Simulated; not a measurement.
# Au7 slab, Au11 slab, Au4 slab: relaxing the atoms and single point

Program: an electronic-structure code. Level of theory: DFT PBE, scalar-relativistic, plane waves, PAW, and further levels as typed in the inputs. These are calculated values, not measurements.

## (1) Starting point

Symmetry: P-3m1, No. 164, trigonal system. Conventional cell: a = 2.885 Å, b = 2.885 Å, c = 30.134 Å, α = 90.00°, β = 90.00°, γ = 120.00°. Au (site symmetry 3m) has 9 Au at 2.88 Å as nearest neighbours. Au (site symmetry 3m) has 12 Au at 2.88 Å as nearest neighbours. Around Au (site symmetry -3m) lie 12 Au at 2.88 Å.

Coordinates:

```cif
data_structure
_symmetry_space_group_name_H-M 'P-3m1'
_symmetry_Int_Tables_number 164
_cell_length_a 2.8850
_cell_length_b 2.8850
_cell_length_c 30.1335
_cell_angle_alpha 90.000
_cell_angle_beta 90.000
_cell_angle_gamma 120.000
_cell_volume 217.21
loop_
_atom_site_label
_atom_site_type_symbol
_atom_site_symmetry_multiplicity
_atom_site_Wyckoff_symbol
_atom_site_fract_x
_atom_site_fract_y
_atom_site_fract_z
_atom_site_occupancy
Au1 Au 2 c 0.00000 0.00000 0.26548 1
Au2 Au 2 d 0.66667 0.33333 0.34366 1
Au3 Au 2 d 0.33333 0.66667 0.42183 1
Au4 Au 1 b 0.00000 0.00000 0.50000 1
```

## (2) Relaxing the atoms: Au7 slab, no spin

Contents of input.yaml:

```yaml
crystal:
  lattice:
    - [2.8849956672, 0.0, 0.0]
    - [1.4424978336, 2.4984795376, 0.0]
    - [0.0, 0.0, 30.1335345898]
  atoms:
    - { symbol: Au, position: [0.0, 0.0, 0.2654849525] }
    - { symbol: Au, position: [0.3333333333, 0.3333333333, 0.343656635] }
    - { symbol: Au, position: [0.6666666667, 0.6666666667, 0.4218283175] }
    - { symbol: Au, position: [0.0, 0.0, 0.5] }
    - { symbol: Au, position: [0.3333333333, 0.3333333333, 0.5781716825] }
    - { symbol: Au, position: [0.6666666667, 0.6666666667, 0.656343365] }
    - { symbol: Au, position: [0.0, 0.0, 0.7345150475] }
scf:
  occupations: { method: gaussian, width: 0.05 }
output:
  forces: true
  stress: false
  write_density: true
  write_potential: true
  elf: true
  volumetric_format: npy
kpoints:
  mp_grid: { grid: [16, 16, 1] }
efield:
  axis: 3
  dipole_correction: true
hamiltonian:
  xc: pbe
relax:
  f_tol: 0.01
  max_steps: 120
```

The run is started by

```sh
> dft run input.yaml --threads 2 --pin off --max-ram 6144MiB --backend cpu --events-out ev --progress --plain --runs-dir out
```

What time and memory should one allow on 2 threads of Arm Neoverse V1, shared host?

About 1.9 min, with a peak of 0.77 GiB.
